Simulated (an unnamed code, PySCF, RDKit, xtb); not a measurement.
# CH3F3NV: ranking a sample of isomers, part 2 of 2

A sample of isomers of CH3F3NV is drawn. Aim: find which of them has the lowest free energy at 298.15 K, then its properties. The sample is small against all isomers, and the most stable one of this formula need not be in it. One structure proposed beforehand is put among the starts (marked given), to see whether the search confirms or beats it.

xtb, the unnamed code and PySCF; isolated molecules.

### Step 11. c745 at CCSD(T)/def2-SVP

Contents of input.yaml:

```yaml
crystal:
  periodic: [false, false, false]
  atoms:
    - symbol: C
      position_ang: [0.235455, -1.280023, 0.872700]
    - symbol: F
      position_ang: [0.593852, 0.077598, 0.629101]
    - symbol: F
      position_ang: [1.136924, 1.679386, -1.928911]
    - symbol: F
      position_ang: [-1.067209, 2.564462, -0.041066]
    - symbol: N
      position_ang: [-1.123818, 0.351022, -1.507485]
    - symbol: V
      position_ang: [-0.160966, 1.295050, -0.826016]
    - symbol: H
      position_ang: [-0.187398, -1.314867, 1.883018]
    - symbol: H
      position_ang: [-0.497409, -1.554602, 0.104447]
    - symbol: H
      position_ang: [1.159271, -1.864429, 0.797013]
basis:
  gaussian:
    orbitals: def2-SVP
correlation:
  method: ccsd_t
  frozen_orbitals: {C: 1, V: 5, F: 1, "N": 1, H: 0}
```

Command:

```sh
dft run input.yaml --threads 2 --pin off --max-ram 5220MiB --events-out events.jsonl --progress --plain --runs-dir runs
```

Output, shortened:

```text
Warning: RAYON_NUM_THREADS=2 ignored (pool sized by the plan → 2); use --threads N
Functional definition: HF
  name "HF"
[...]
1175 factors; integrals over basis functions are off by at most 1.6e-3 eV
[...]
mean field -36321.07328732 eV, -1334.7748240012 hartree, gradient 3.0e-6 eV, S^2 0.000000; 0 other end points of the search recorded, 0 dependent functions left out; unrestricted orbitals would lower it
10 core orbitals not correlated: weight in the atoms' cores, before any rotation towards them, 1.000 or more for the frozen orbitals, at most 0.000 for the correlated occupied ones
reference -36321.07328732 eV, -1334.7748240012 hartree; 23, 23 occupied and 83, 83 virtual orbitals, 1175 factors
second order -37.11459920 eV of doubles, -0.00000000 eV of singles
cycle   1  -32.16127176 eV  change     5.0e0 eV  update   3.7e-1
[...]
cycle  16  -35.26258031 eV  change   -3.7e-5 eV  update   1.5e-5
perturbative correction -1.55355915 eV, -0.0570922456 hartree
WARN: the results are in doubt because among natural orbitals full CI differs from the method by -0.156 eV
Total energy: -36357.88942677 eV, -1336.1277921714 hartree
In doubt: among natural orbitals full CI differs from the method by -0.156 eV
```

Wall time 42 s (2 threads of Intel Xeon Platinum 8375C at 2.90GHz (Ice Lake), shared host); peak memory 0.75 GiB.

For c082b, c745 the log finds that unrestricted Hartree-Fock orbitals lie lower, a sign to watch the closed-shell reference there.

### Step 12. Free energies and the winner

Energies in kcal/mol from c082b; G adds the thermal terms to the CCSD(T)/def2-SVP + MP2/def2-TZVPP - MP2/def2-SVP energy. The columns left of the relaxed level are at the tight-binding geometries.

```csv
label,SMILES,spin,GFN2-xTB,HF/STO-3G,r2SCAN-D4/def2-SVP,PBE0-D4/def2-SVP,HF/def2-SVP,MP2/def2-SVP,CCSD(T)/def2-SVP + MP2/def2-TZVPP - MP2/def2-SVP,G,share at equilibrium,T1
c082b,C[N]=[V]([F])([F])[F],singlet,0.0,0.0,0.0,0.0,0.0,0.0,0.0,0.0,100.0 %,0.023
c745,[CH3][F][V]([N])([F])[F] ‡,singlet,88.0,106.4,64.2,55.7,32.9,45.2,46.4,44.8,< 0.1 %,0.026
```

‡ marks the bonded skeleton alone, with all bonds drawn single: no Lewis structure was assigned that passes a check against the bond lengths.

Lowest found: c082b, `C[N]=[V]([F])([F])[F]`, a singlet. Bond lengths: C1–N5 1.411 Å, F2–V6 1.718 Å, F3–V6 1.718 Å, F4–V6 1.718 Å, N5–V6 1.588 Å, C1–H7 1.103 Å, C1–H8 1.103 Å, C1–H9 1.103 Å. Some angles: C1–N5–V6 179.9°, F2–V6–F3 111.4°, F2–V6–F4 111.4°, F2–V6–N5 107.5°, F3–V6–F4 111.4°, F3–V6–N5 107.5°, F4–V6–N5 107.5°, N5–C1–H7 110.3°, N5–C1–H8 110.3°, N5–C1–H9 110.3°.

```xyz
9

C    -0.2763   -0.8606   -1.3459
F     1.4831    2.5523   -0.8104
F     1.8741    0.8233    1.4060
F    -0.6082    2.1570    1.0672
N     0.2019    0.2254   -0.5825
V     0.7411    1.4473    0.2756
H    -1.3693   -0.9580   -1.2313
H     0.1974   -1.8003   -1.0142
H    -0.0466   -0.7088   -2.4143
```

### Step 13. Density, orbitals and dipole (PBE0/def2-SVPD)

Contents of input.yaml:

```yaml
crystal:
  periodic: [false, false, false]
  atoms:
    - {symbol: C, position_ang: [-0.276264, -0.860618, -1.345851]}
    - {symbol: F, position_ang: [1.483116, 2.552330, -0.810363]}
    - {symbol: F, position_ang: [1.874122, 0.823286, 1.406033]}
    - {symbol: F, position_ang: [-0.608229, 2.156954, 1.067213]}
    - {symbol: N, position_ang: [0.201872, 0.225393, -0.582535]}
    - {symbol: V, position_ang: [0.741129, 1.447323, 0.275611]}
    - {symbol: H, position_ang: [-1.369335, -0.957961, -1.231267]}
    - {symbol: H, position_ang: [0.197408, -1.800309, -1.014150]}
    - {symbol: H, position_ang: [-0.046565, -0.708765, -2.414303]}
basis:
  gaussian: {orbitals: def2-SVPD}
total_charge: 0
hamiltonian: {xc: {name: PBE0}}
output: {forces: true, orbitals: {seedname: orbitals}}
```

Command:

```sh
dft run input.yaml --threads 2 --pin off --max-ram 5220MiB --events-out events.jsonl --progress --plain --runs-dir runs
```

Output, shortened:

```text
Warning: RAYON_NUM_THREADS=2 ignored (pool sized by the plan → 2); use --threads N
Functional definition: PBE0
  name "PBE0"
[...]
1666 factors; integrals over basis functions are off by at most 1.0e-3 eV
[...]
mean field -36391.52805463 eV, -1337.3639889440 hartree, gradient 1.3e-5 eV, S^2 0.000000; 0 other end points of the search recorded, 0 dependent functions left out
[...]
reference -36391.52809840 eV, -1337.3639905526 hartree; 33, 33 occupied and 134, 134 virtual orbitals, 1666 factors
Total energy: -36391.52809840 eV, -1337.3639905526 hartree
Atom 0 at    -0.276264    -0.860618    -1.345851 Å, force    -0.032345    -0.072343    -0.050566 eV/Å
Atom 1 at     1.483116     2.552330    -0.810363 Å, force     0.235192     0.340066    -0.384355 eV/Å
Atom 2 at     1.874122     0.823286     1.406033 Å, force     0.365954    -0.238620     0.357411 eV/Å
Atom 3 at    -0.608229     2.156954     1.067213 Å, force    -0.464730     0.207608     0.243954 eV/Å
Atom 4 at     0.201872     0.225393    -0.582535 Å, force    -0.083352    -0.190744    -0.134433 eV/Å
Atom 5 at     0.741129     1.447323     0.275611 Å, force    -0.056860    -0.128009    -0.089668 eV/Å
Atom 6 at    -1.369335    -0.957961    -1.231267 Å, force     0.048985     0.019793     0.006913 eV/Å
Atom 7 at     0.197408    -1.800309    -1.014150 Å, force    -0.011070     0.052051    -0.001465 eV/Å
Atom 8 at    -0.046565    -0.708765    -2.414303 Å, force    -0.001774     0.010198     0.052209 eV/Å
Dipole moment:    -0.261952    -0.594387    -0.417634 e Å
```

Run time: 9.9 s. Hardware: 2 threads of Intel Xeon Platinum 8375C at 2.90GHz (Ice Lake), shared host; peak memory 0.53 GiB.

### Step 14. Electronic excitations (TD-CAM-B3LYP/def2-SVPD)

An in-house driver calls PySCF's response routines at TD-CAM-B3LYP/def2-SVPD; it has no typed input.

Output:

```text
coarse grid: 41176 points
cycle   1  E = -1337.6723650987  dE =  7.654e-02  |g| = 1.099e+00  |ddm| = 3.910e+00
cycle   2  E = -1335.4466809133  dE =  2.226e+00  |g| = 4.201e+00  |ddm| = 3.268e+00
cycle   3  E = -1337.8273140348  dE = -2.381e+00  |g| = 5.813e-01  |ddm| = 2.823e+00
cycle   4  E = -1337.8670272899  dE = -3.971e-02  |g| = 3.585e-01  |ddm| = 7.301e-01
cycle   5  E = -1337.8893184813  dE = -2.229e-02  |g| = 7.082e-02  |ddm| = 2.169e-01
cycle   6  E = -1337.8902869465  dE = -9.685e-04  |g| = 8.082e-03  |ddm| = 9.199e-02
cycle   7  E = -1337.8903039127  dE = -1.697e-05  |g| = 3.054e-03  |ddm| = 1.187e-02
cycle   8  E = -1337.8903064182  dE = -2.505e-06  |g| = 6.027e-04  |ddm| = 5.737e-03
final grid: 86424 points
cycle   9  E = -1337.8905183102  dE =  4.191e-08  |g| = 1.331e-03  |ddm| = 2.645e-03
cycle  10  E = -1337.8905144857  dE =  3.825e-06  |g| = 4.852e-03  |ddm| = 4.678e-03
cycle  11  E = -1337.8905186533  dE = -4.168e-06  |g| = 1.599e-04  |ddm| = 3.831e-03
cycle  12  E = -1337.8905186590  dE = -5.660e-09  |g| = 9.922e-05  |ddm| = 1.835e-04
cycle  13  E = -1337.8905186618  dE = -2.814e-09  |g| = 4.799e-05  |ddm| = 1.098e-04
cycle  14  E = -1337.8905186628  dE = -1.025e-09  |g| = 1.317e-05  |ddm| = 1.044e-04
cycle  15  E = -1337.8905186629  dE = -1.114e-10  |g| = 4.957e-06  |ddm| = 2.962e-05
converged SCF energy = -1337.8905186629

Static polarisability (au): isotropic 55.301, principal 45.828 45.830 74.246

Singlet excitations
state   eV       nm        f      main configurations
  1   3.4418    360.2   0.00000   H-1->L 0.45, H->L+1 0.45
  2   3.8354    323.3   0.00026   H->L+1 0.41, H-1->L 0.41
  3   3.8355    323.3   0.00026   H->L 0.41, H-1->L+1 0.41
  4   4.0977    302.6   0.00988   H-1->L+1 0.35, H->L 0.35, H-1->L+3 0.11
  5   4.7973    258.4   0.00000   H->L+3 0.46, H-1->L+4 0.46
  6   5.0831    243.9   0.00208   H->L+2 0.31, H-1->L+3 0.26, H->L+4 0.25
  7   5.0841    243.9   0.00207   H-1->L+2 0.30, H-1->L+4 0.26, H->L+3 0.25
  8   5.1750    239.6   0.00396   H-1->L+2 0.61, H->L+3 0.12, H-1->L+4 0.12

Triplet excitations (Tamm-Dancoff, eV): 2.7507 3.0878 3.0880
```

The roots found:

```csv
excited state,energy (eV),strength
1,3.442,0.0000
2,3.835,0.0003
3,3.836,0.0003
4,4.098,0.0099
5,4.797,0.0000
6,5.083,0.0021
7,5.084,0.0021
8,5.175,0.0040
```

### Step 15. NMR shieldings (GIAO PBE0/pcSseg-1)

An in-house driver calls PySCF's response routines at GIAO PBE0/pcSseg-1; it has no typed input.

Output:

```text
coarse grid: 41176 points
cycle   1  E = -1337.4468828794  dE =  1.314e-01  |g| = 1.041e+00  |ddm| = 3.030e+00
cycle   2  E = -1335.4123563127  dE =  2.035e+00  |g| = 4.215e+00  |ddm| = 1.632e+00
cycle   3  E = -1337.5009931743  dE = -2.089e+00  |g| = 8.066e-01  |ddm| = 1.392e+00
cycle   4  E = -1337.5527302811  dE = -5.174e-02  |g| = 6.217e-01  |ddm| = 6.586e-01
cycle   5  E = -1337.6162783019  dE = -6.355e-02  |g| = 1.190e-01  |ddm| = 2.765e-01
cycle   6  E = -1337.6185300392  dE = -2.252e-03  |g| = 1.365e-02  |ddm| = 5.432e-02
cycle   7  E = -1337.6185620839  dE = -3.204e-05  |g| = 5.339e-03  |ddm| = 1.107e-02
cycle   8  E = -1337.6185686892  dE = -6.605e-06  |g| = 1.517e-03  |ddm| = 3.486e-03
final grid: 86424 points
cycle   9  E = -1337.6187649923  dE =  5.952e-06  |g| = 6.415e-03  |ddm| = 2.960e-03
cycle  10  E = -1337.6186154974  dE =  1.495e-04  |g| = 3.120e-02  |ddm| = 1.443e-02
cycle  11  E = -1337.6187710405  dE = -1.555e-04  |g| = 1.485e-03  |ddm| = 1.237e-02
cycle  12  E = -1337.6187714521  dE = -4.117e-07  |g| = 4.628e-05  |ddm| = 7.768e-04
cycle  13  E = -1337.6187714527  dE = -5.734e-10  |g| = 2.053e-05  |ddm| = 4.352e-05
converged SCF energy = -1337.6187714527

GIAO shielding tensors (ppm)
atom      isotropic    diamagn.    paramagn.     s11        s22        s33       span
  0 C      113.256     246.449    -133.193     77.944     77.952    183.872    105.928
  1 F      -86.024     477.035    -563.059   -570.726    142.169    170.487    741.213
  2 F      -86.031     477.620    -563.651   -570.714    142.192    170.428    741.142
  3 F      -86.099     477.622    -563.721   -570.802    142.324    170.181    740.983
  4 N     -319.094     330.922    -650.017   -514.726   -514.662     72.105    586.830
  5 V    -1236.214    1705.030   -2941.244  -1557.247  -1557.030   -594.365    962.881
  6 H       27.251      28.033      -0.783     26.281     26.493     28.979      2.698
  7 H       27.248      28.033      -0.785     26.281     26.492     28.970      2.689
  8 H       27.247      26.722       0.525     26.282     26.492     28.967      2.686
```

Isotropic shieldings, averaged over atoms that the bond graph makes equivalent (absolute, not shifts):

```csv
atoms,shielding (ppm)
C1,113.3
"F2, F3, F4",-86.1
N5,-319.1
V6,-1236.2
"H7, H8, H9",27.25
```

### Step 16. The cation at the same geometry (PBE0/def2-SVPD)

Contents of input.yaml:

```yaml
crystal:
  periodic: [false, false, false]
  atoms:
    - symbol: C
      position_ang: [-0.276264, -0.860618, -1.345851]
    - symbol: F
      position_ang: [1.483116, 2.552330, -0.810363]
    - symbol: F
      position_ang: [1.874122, 0.823286, 1.406033]
    - symbol: F
      position_ang: [-0.608229, 2.156954, 1.067213]
    - symbol: N
      position_ang: [0.201872, 0.225393, -0.582535]
    - symbol: V
      position_ang: [0.741129, 1.447323, 0.275611]
    - symbol: H
      position_ang: [-1.369335, -0.957961, -1.231267]
    - symbol: H
      position_ang: [0.197408, -1.800309, -1.014150]
    - symbol: H
      position_ang: [-0.046565, -0.708765, -2.414303]
basis:
  gaussian:
    orbitals: def2-SVPD
total_charge: 1
magnetization:
  spin_polarized: true
  initial_magnetization: 1
hamiltonian:
  xc: {name: PBE0}
```

Command:

```sh
dft run input.yaml --threads 2 --pin off --max-ram 5220MiB --events-out events.jsonl --progress --plain --runs-dir runs
```

Output:

```text
Warning: RAYON_NUM_THREADS=2 ignored (pool sized by the plan → 2); use --threads N
Functional definition: PBE0
  name "PBE0"
  parameter a = 0.25
  parameter kappa = 0.804
  parameter beta = 0.06672455060314922
  exchange = (1 - a)*pbe_x(kappa = kappa, mu = beta*pi^2/3) + a*exact_x
  correlation = pbe_c(beta = beta)
1601 factors; their error is unknown
mean field evaluation 1: about -36360.9992 eV, gradient 7.6e1 eV
mean field evaluation 2: about -35982.7825 eV, gradient 3.4e2 eV
mean field evaluation 4: about -36377.0479 eV, gradient 3.1e1 eV
mean field evaluation 8: about -36380.3664 eV, gradient 8.5e-1 eV
mean field evaluation 16: about -36380.5612 eV, gradient 2.8e-2 eV
mean field evaluation 32: about -36380.5621 eV, gradient 1.9e-2 eV
mean field evaluation 64: about -36380.5613 eV, gradient 1.1e-3 eV
mean field -36380.56136862 eV, -1336.9609706665 hartree, gradient 9.9e-6 eV, S^2 0.764538; 4 other end points of the search recorded, 0 dependent functions left out
reference -36380.56141519 eV, -1336.9609723779 hartree; 33, 32 occupied and 134, 135 virtual orbitals, 1601 factors
Total energy: -36380.56141519 eV, -1336.9609723779 hartree
```

Wall time 3.3 min (2 threads of Intel Xeon Platinum 8375C at 2.90GHz (Ice Lake), shared host); peak memory 1 GiB.

Difference from the parent: 10.97 eV.

### Step 17. The anion at the same geometry (PBE0/def2-SVPD)

Contents of input.yaml:

```yaml
crystal:
  periodic: [false, false, false]
  atoms:
    - {symbol: C, position_ang: [-0.276264, -0.860618, -1.345851]}
    - {symbol: F, position_ang: [1.483116, 2.552330, -0.810363]}
    - {symbol: F, position_ang: [1.874122, 0.823286, 1.406033]}
    - {symbol: F, position_ang: [-0.608229, 2.156954, 1.067213]}
    - {symbol: N, position_ang: [0.201872, 0.225393, -0.582535]}
    - {symbol: V, position_ang: [0.741129, 1.447323, 0.275611]}
    - {symbol: H, position_ang: [-1.369335, -0.957961, -1.231267]}
    - {symbol: H, position_ang: [0.197408, -1.800309, -1.014150]}
    - {symbol: H, position_ang: [-0.046565, -0.708765, -2.414303]}
basis:
  gaussian:
    orbitals: def2-SVPD
total_charge: -1
scf:
  lower_state_search: off
hamiltonian:
  xc: {name: PBE0}
magnetization:
  spin_polarized: true
  initial_magnetization: 1
```

Command:

```sh
dft run input.yaml --threads 2 --pin off --max-ram 5220MiB --events-out events.jsonl --progress --plain --runs-dir runs
```

Output, shortened:

```text
Warning: RAYON_NUM_THREADS=2 ignored (pool sized by the plan → 2); use --threads N
Functional definition: PBE0
  name "PBE0"
[...]
1601 factors; their error is unknown
[...]
mean field -36392.70026765 eV, -1337.4070669778 hartree, gradient 2.8e-6 eV, S^2 0.758935; 0 other end points of the search recorded, 0 dependent functions left out
reference -36392.70031698 eV, -1337.4070687909 hartree; 34, 33 occupied and 133, 134 virtual orbitals, 1601 factors
Total energy: -36392.70031698 eV, -1337.4070687909 hartree
Checks for a lower state left out: stability, starts, cluster_reference, orbital_swaps, neighbouring_geometries, increment
```

Run time: 23 s. Hardware: 2 threads of Intel Xeon Platinum 8375C at 2.90GHz (Ice Lake), shared host; peak memory 0.88 GiB.

Parent less the species with the added electron: 1.17 eV.

### Step 18. The triplet at the same geometry (PBE0/def2-SVPD)

Contents of input.yaml:

```yaml
basis:
  gaussian: {orbitals: def2-SVPD}
crystal:
  periodic: [false, false, false]
  atoms:
    - symbol: C
      position_ang: [-0.276264, -0.860618, -1.345851]
    - symbol: F
      position_ang: [1.483116, 2.552330, -0.810363]
    - symbol: F
      position_ang: [1.874122, 0.823286, 1.406033]
    - symbol: F
      position_ang: [-0.608229, 2.156954, 1.067213]
    - symbol: N
      position_ang: [0.201872, 0.225393, -0.582535]
    - symbol: V
      position_ang: [0.741129, 1.447323, 0.275611]
    - symbol: H
      position_ang: [-1.369335, -0.957961, -1.231267]
    - symbol: H
      position_ang: [0.197408, -1.800309, -1.014150]
    - symbol: H
      position_ang: [-0.046565, -0.708765, -2.414303]
total_charge: 0
magnetization: {spin_polarized: true, initial_magnetization: 2}
hamiltonian: {xc: pbe0}
```

Command:

```sh
dft run input.yaml --threads 2 --pin off --max-ram 5220MiB --events-out events.jsonl --progress --plain --runs-dir runs
```

Output, shortened:

```text
Warning: RAYON_NUM_THREADS=2 ignored (pool sized by the plan → 2); use --threads N
Functional definition: PBE0
  name "PBE0"
[...]
1601 factors; their error is unknown
[...]
mean field -36388.86402705 eV, -1337.2660877360 hartree, gradient 2.4e-6 eV, S^2 2.005769; 12 other end points of the search recorded, 0 dependent functions left out
reference -36388.86406957 eV, -1337.2660892989 hartree; 34, 32 occupied and 133, 135 virtual orbitals, 1601 factors
Total energy: -36388.86406957 eV, -1337.2660892989 hartree
```

Run time: 3.3 min. Hardware: 2 threads of Intel Xeon Platinum 8375C at 2.90GHz (Ice Lake), shared host; peak memory 0.98 GiB.

It lies 2.66 eV above the singlet.

### Step 19. Summary of results

What follows sums up all 2 parts.

```
                                           quantity                                                                  value
                             lowest structure found                                         C[N]=[V]([F])([F])[F], singlet
                                      next finalist         [CH3][F][V]([N])([F])[F] ‡, singlet, 44.8 kcal/mol higher in G
          share at equilibrium, among the finalists                                                                100.0 %
                                             funnel  9 starts, 3 minima at GFN2-xTB, 5 screening runs, 3 relaxed, 2 ranked
                     dipole moment (PBE0/def2-SVPD)                                                                 3.71 D
                       HOMO energy (PBE0/def2-SVPD)                                                               -8.87 eV
                       LUMO energy (PBE0/def2-SVPD)                                                               -2.90 eV
                     HOMO–LUMO gap (PBE0/def2-SVPD)                                                                5.97 eV
         lowest excitation (TD-CAM-B3LYP/def2-SVPD)                                                    3.44 eV (f = 0.000)
lowest triplet excitation, same level, Tamm-Dancoff                                                                2.75 eV
                         vertical ionisation energy                                                               10.97 eV
                         vertical electron affinity                                                                1.17 eV
                      vertical triplet less singlet                                                               +2.66 eV
```

`C[N]=[V]([F])([F])[F]` comes out lowest. The margin of 44.8 kcal/mol over the next finalist is beyond the usual error of the last level; it says nothing of structures that weren't ranked. GFN2-xTB, HF/STO-3G, r2SCAN-D4/def2-SVP, PBE0-D4/def2-SVP, HF/def2-SVP and MP2/def2-SVP already put its bonding pattern lowest among the structures in one piece. A large T1 diagnostic among the finalists warns that one reference determinant may not suffice. It concerns: the winner; the finalist [CH3][F][V]([N])([F])[F] ‡ (singlet). The structure proposed beforehand is the winner. Lowest found is not proven lowest: the search is finite, and each finalist counts with one conformer. Only 1 drawn pattern was tried, so whole families of isomers are missing, and the result ranks this sample alone. The lowest isomer need not be the one that is made and kept in a bottle, which depends on barriers.

‡ marks the bonded skeleton alone, with all bonds drawn single: no Lewis structure was assigned that passes a check against the bond lengths.
